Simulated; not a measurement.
# LaGaAg: a short molecular-dynamics run

A trajectory of LaGaAg, an element-swapped structure with 6 atoms that was not relaxed first: 30 steps of 1.5 fs under a Langevin thermostat at 1200 K.

Method: DFT PBE, plane waves, PAW, scalar-relativistic, no spin polarisation.

### 1 The system as given

The cell holds 6 atoms (Ag2Ga2La2): a = 4.607 Å, b = 4.607 Å, c = 7.981 Å, α = 90.00°, β = 90.00°, γ = 60.00°.

Coordinates:

```
CELL_PARAMETERS angstrom
2.30355 3.98987 0.00000
-2.30355 3.98987 0.00000
0.00000 0.00000 7.98075
ATOMIC_POSITIONS crystal
Ga 0.33330 0.33340 0.45820
Ga 0.66660 0.66670 0.95820
Ag 0.33330 0.33340 0.00140
Ag 0.66660 0.66670 0.50140
La 0.00000 0.00000 0.25000
La 0.00000 0.00000 0.75000
```

### 2 Molecular dynamics

Input file input.yaml:

```yaml
crystal:
  lattice:
    - [2.303553, 3.989872, 0.0]
    - [-2.303553, 3.989872, 0.0]
    - [0.0, 0.0, 7.980754]
  atoms:
    - { symbol: Ga, position: [0.3333, 0.3334, 0.4582] }
    - { symbol: Ga, position: [0.6666, 0.6667, 0.9582] }
    - { symbol: Ag, position: [0.3333, 0.3334, 0.0014] }
    - { symbol: Ag, position: [0.6666, 0.6667, 0.5014] }
    - { symbol: La, position: [0.0, 0.0, 0.25] }
    - { symbol: La, position: [0.0, 0.0, 0.75] }
kpoints:
  mp_grid: { grid: [4, 4, 2] }
magnetization:
  spin_polarized: false
scf:
  occupations: { method: gaussian, width: 0.1 }
hamiltonian:
  pseudopotentials: { kind: paw }
  xc: pbe
basis:
  ecutwfc: 420
md:
  timestep: 1.5
  n_steps: 30
  ensemble: nvt_langevin
  temperature: 1200.0
  initial_velocities: maxwell_boltzmann
  seed: 805019
```

Command:

```sh
dft run input.yaml --threads 2 --pin off --max-ram 2560MiB --backend cpu --events-out ev --progress --plain --runs-dir out
```

The log of the run:

```text
Warning: md: disabling space-group detection — thermal motion breaks the input geometry's symmetry, so no spatial operation reduces the k-mesh or symmetrises the density; time reversal is kept, so that k and −k are solved as one point where they differ and the mesh holds both, and exact exchange and, on two spinor components, a DFT+U term hold to it where the run has them: on two components no moment then forms, and a state that bears one, which a typed moment (crystal.atoms[].spin; refused beside efield: under a hybrid functional) reaches, can lie lower, under hf by electronvolts; crystal.symmetry.detect: false (a key that needs symmetry detection or time reversal refuses this as the deck is read) with time_reversal: false beside it drops time reversal too
Warning: RAYON_NUM_THREADS=2 ignored (pool sized by the plan → 2); use --threads N
Engine: dft, x86_64-unknown-linux-gnu
Pseudopotentials: kind: paw
Pseudopotential: Ga, paw, valence charge 13, recommended cutoff 420 eV (normal), Ga.paw
Pseudopotential: Ag, paw, valence charge 19, recommended cutoff 420 eV (normal), Ag.paw
Pseudopotential: La, paw, valence charge 11, recommended cutoff 420 eV (normal), La.paw
Functional definition: PBE
  parameter kappa = 0.804
  parameter beta = 0.06672455060314922
  exchange = pbe_x(kappa = kappa, mu = beta*pi^2/3)
  correlation = pbe_c(beta = beta)
Crystal: 6 atoms, lattice volume = 146.700 Å³
Basis set: ecut = 420 eV, 2901 PW (Γ), exchange–correlation on 64×64×108 points (8 copies of the dense FFT grid, shifted against one another)
Bands: 52, of which v1, the nominal top of the filled ones, is band 43 counted from 1 (42 counted from 0)
Symmetry: 1 space group operations
k-points: 20 of 32 (time reversal used)
Non-local potential: Ga, projectors of the file, l = 0: 2, l = 1: 2, l = 2: 3, l = 3: 1
Non-local potential: Ag, projectors of the file, l = 0: 3, l = 1: 2, l = 2: 2, l = 3: 1
Non-local potential: La, projectors of the file, l = 0: 3, l = 1: 2, l = 2: 2, l = 3: 3
PAW form: soft (Blöchl's): semilocal exchange-correlation on the pseudo side does not see the compensation charge
PAW one-centre angular grid: Ga, 590 points (default); XC on 64 Gauss nodes
PAW one-centre angular grid: Ag, 590 points (default); XC on 64 Gauss nodes
PAW one-centre angular grid: La, 590 points (default); XC on 64 Gauss nodes
Initial density: superposition of atomic densities (neutral atoms: chi_scale 0, normalization atom), corrected by the library's trained network
Initial wavefunctions: pseudopotential atomic-orbital guess
Functional: x = pbe(κ = 0.804, μ = 0.2195149727645171), c = pbe(β = 0.06672455060314922)
SCF iter   1: F=—  HF=-35249.998528 eV  |F-HF|=—  |Δ(HF+E_count)|=         —  Δρ=2.20e-3  dr2=9.74e-3  ethr=1.77e-3  ⟨swp⟩=6.5  Hψ=3630  notcnv=0
preconditioner: auto → Kerker (q_TF=auto, 2.496 Å⁻¹)  [metal: Δε(μ)=0.030 eV  Ē_g=10.797 eV  σ=0.100 eV  W_gap=0.16  n_scr=36 (ndim 8)  ℏωp=24.9 eV  f_vac=0.000  D(μ)=11.94/eV (n_scr^D=134)]
SCF iter   2: F=—  HF=-35249.998756 eV  |F-HF|=—  |Δ(HF+E_count)|=   2.28e-4  Δρ=1.28e-3  dr2=3.59e-3  ethr=1.13e-5  ⟨swp⟩=2.9  Hψ=2216  notcnv=0
SCF iter   3: F=—  HF=-35249.998162 eV  |F-HF|=—  |Δ(HF+E_count)|=   5.94e-4  Δρ=5.82e-4  dr2=6.88e-4  ethr=4.18e-6  ⟨swp⟩=2.0  Hψ=1425  notcnv=0
SCF iter   4: F=—  HF=-35249.998024 eV  |F-HF|=—  |Δ(HF+E_count)|=   1.38e-4  Δρ=1.58e-4  dr2=3.16e-5  ethr=8.00e-7  ⟨swp⟩=2.0  Hψ=1493  notcnv=0
SCF iter   5: F=—  HF=-35249.998019 eV  |F-HF|=—  |Δ(HF+E_count)|=   4.89e-6  Δρ=5.09e-5  dr2=5.72e-6  ethr=3.67e-8  ⟨swp⟩=2.0  Hψ=1709  notcnv=0
SCF iter   6: F=—  HF=-35249.997997 eV  |F-HF|=—  |Δ(HF+E_count)|=   2.24e-5  Δρ=4.14e-5  dr2=1.79e-6  ethr=6.65e-9  ⟨swp⟩=2.0  Hψ=1579  notcnv=0
SCF iter   7: F=—  HF=-35249.997995 eV  |F-HF|=—  |Δ(HF+E_count)|=   1.66e-6  Δρ=1.09e-5  dr2=2.19e-7  ethr=2.09e-9  ⟨swp⟩=2.0  Hψ=1596  notcnv=0
SCF iter   8: F=—  HF=-35249.997995 eV  |F-HF|=—  |Δ(HF+E_count)|=   3.39e-8  Δρ=3.25e-6  dr2=1.99e-8  ethr=2.55e-10  ⟨swp⟩=2.0  Hψ=1760  notcnv=0
SCF iter   9: F=-35249.997995 eV  HF=-35249.997995 eV  |F-HF|=6.48e-10  |Δ(HF+E_count)|=   4.09e-9  Δρ=1.17e-6  dr2=2.59e-9  ethr=6.98e-12  ⟨swp⟩=5.2  Hψ=4171  notcnv=0
SCF 1 converged in 9 iterations: F = -35249.997995 eV  dr2 = 2.59e-9
md step     0: t =     0.00 fs  T =  1000.0 K  F+E_penalty+E_count = -35249.99799543 eV  E_kin = 0.775560 eV  (9 SCF iters)
Initial density: handed on by an earlier stage of this run
Initial wavefunctions: those handed on with the density
iter 1 solved again at ethr=1.40e-6 eV; its pass at ethr=3.10e-3 eV (dr2=1.21e-3 eV) is discarded
SCF iter   1: F=—  HF=-35250.008642 eV  |F-HF|=—  |Δ(HF+E_count)|=         —  Δρ=7.10e-4  dr2=1.18e-3  ethr=1.40e-6  ⟨swp⟩=2.1  Hψ=6082  notcnv=0
preconditioner: auto → Kerker (q_TF=auto, 2.496 Å⁻¹)  [metal: Δε(μ)=0.005 eV  Ē_g=10.816 eV  σ=0.100 eV  W_gap=0.03  n_scr=36 (ndim 8)  ℏωp=24.9 eV  f_vac=0.000  D(μ)=12.06/eV (n_scr^D=134)]
SCF iter   2: F=—  HF=-35250.008460 eV  |F-HF|=—  |Δ(HF+E_count)|=   1.83e-4  Δρ=4.12e-4  dr2=4.43e-4  ethr=1.37e-6  ⟨swp⟩=1.0  Hψ=1040  notcnv=0
SCF iter   3: F=—  HF=-35250.008375 eV  |F-HF|=—  |Δ(HF+E_count)|=   8.48e-5  Δρ=8.85e-5  dr2=1.68e-5  ethr=5.15e-7  ⟨swp⟩=2.0  Hψ=1389  notcnv=0
SCF iter   4: F=—  HF=-35250.008337 eV  |F-HF|=—  |Δ(HF+E_count)|=   3.77e-5  Δρ=5.10e-5  dr2=3.94e-6  ethr=1.95e-8  ⟨swp⟩=2.3  Hψ=1793  notcnv=0
SCF iter   5: F=—  HF=-35250.008337 eV  |F-HF|=—  |Δ(HF+E_count)|=   7.79e-7  Δρ=1.98e-5  dr2=6.62e-7  ethr=4.58e-9  ⟨swp⟩=2.0  Hψ=1698  notcnv=0
SCF iter   6: F=—  HF=-35250.008337 eV  |F-HF|=—  |Δ(HF+E_count)|=   1.04e-7  Δρ=7.44e-6  dr2=1.11e-7  ethr=7.70e-10  ⟨swp⟩=2.0  Hψ=1606  notcnv=0
SCF iter   7: F=—  HF=-35250.008337 eV  |F-HF|=—  |Δ(HF+E_count)|=   1.44e-8  Δρ=3.11e-6  dr2=1.72e-8  ethr=1.29e-10  ⟨swp⟩=2.0  Hψ=1850  notcnv=0
SCF iter   8: F=-35250.008337 eV  HF=-35250.008337 eV  |F-HF|=2.69e-10  |Δ(HF+E_count)|=   1.01e-9  Δρ=9.80e-7  dr2=1.95e-9  ethr=6.98e-12  ⟨swp⟩=5.0  Hψ=4035  notcnv=0
SCF 2 converged in 8 iterations: F = -35250.008337 eV  dr2 = 1.95e-9
md step     1: t =     1.50 fs  T =  1026.8 K  F+E_penalty+E_count = -35250.00833653 eV  E_kin = 0.796323 eV  (8 SCF iters)
iter 1 solved again at ethr=1.42e-6 eV; its pass at ethr=3.10e-3 eV (dr2=1.22e-3 eV) is discarded
SCF iter   1: F=—  HF=-35250.018562 eV  |F-HF|=—  |Δ(HF+E_count)|=         —  Δρ=7.24e-4  dr2=1.20e-3  ethr=1.42e-6  ⟨swp⟩=2.1  Hψ=6061  notcnv=0
preconditioner: auto → Kerker (q_TF=auto, 2.496 Å⁻¹)  [metal: Δε(μ)=0.011 eV  Ē_g=10.814 eV  σ=0.100 eV  W_gap=0.06  n_scr=36 (ndim 8)  ℏωp=24.9 eV  f_vac=0.000  D(μ)=11.78/eV (n_scr^D=134)]
SCF iter   2: F=—  HF=-35250.018377 eV  |F-HF|=—  |Δ(HF+E_count)|=   1.86e-4  Δρ=4.22e-4  dr2=4.50e-4  ethr=1.39e-6  ⟨swp⟩=1.0  Hψ=1040  notcnv=0
SCF iter   3: F=—  HF=-35250.018287 eV  |F-HF|=—  |Δ(HF+E_count)|=   8.95e-5  Δρ=9.18e-5  dr2=1.78e-5  ethr=5.24e-7  ⟨swp⟩=2.0  Hψ=1388  notcnv=0
SCF iter   4: F=—  HF=-35250.018251 eV  |F-HF|=—  |Δ(HF+E_count)|=   3.63e-5  Δρ=5.55e-5  dr2=4.60e-6  ethr=2.07e-8  ⟨swp⟩=2.2  Hψ=1850  notcnv=0
SCF iter   5: F=—  HF=-35250.018248 eV  |F-HF|=—  |Δ(HF+E_count)|=   3.01e-6  Δρ=2.07e-5  dr2=7.18e-7  ethr=5.35e-9  ⟨swp⟩=2.0  Hψ=1664  notcnv=0
SCF iter   6: F=—  HF=-35250.018248 eV  |F-HF|=—  |Δ(HF+E_count)|=   7.69e-8  Δρ=8.09e-6  dr2=1.27e-7  ethr=8.35e-10  ⟨swp⟩=2.0  Hψ=1606  notcnv=0
SCF iter   7: F=—  HF=-35250.018248 eV  |F-HF|=—  |Δ(HF+E_count)|=   2.09e-8  Δρ=3.29e-6  dr2=2.00e-8  ethr=1.48e-10  ⟨swp⟩=2.0  Hψ=1856  notcnv=0
```

[end of part 1 of 2]

The run behind this (6 atoms in its input) took 92 s of wall time on 2 threads of AMD EPYC 9R14 (Zen 4), with a peak memory of 0.61 GiB. The host was shared, so the time is rough. The program was a development build.
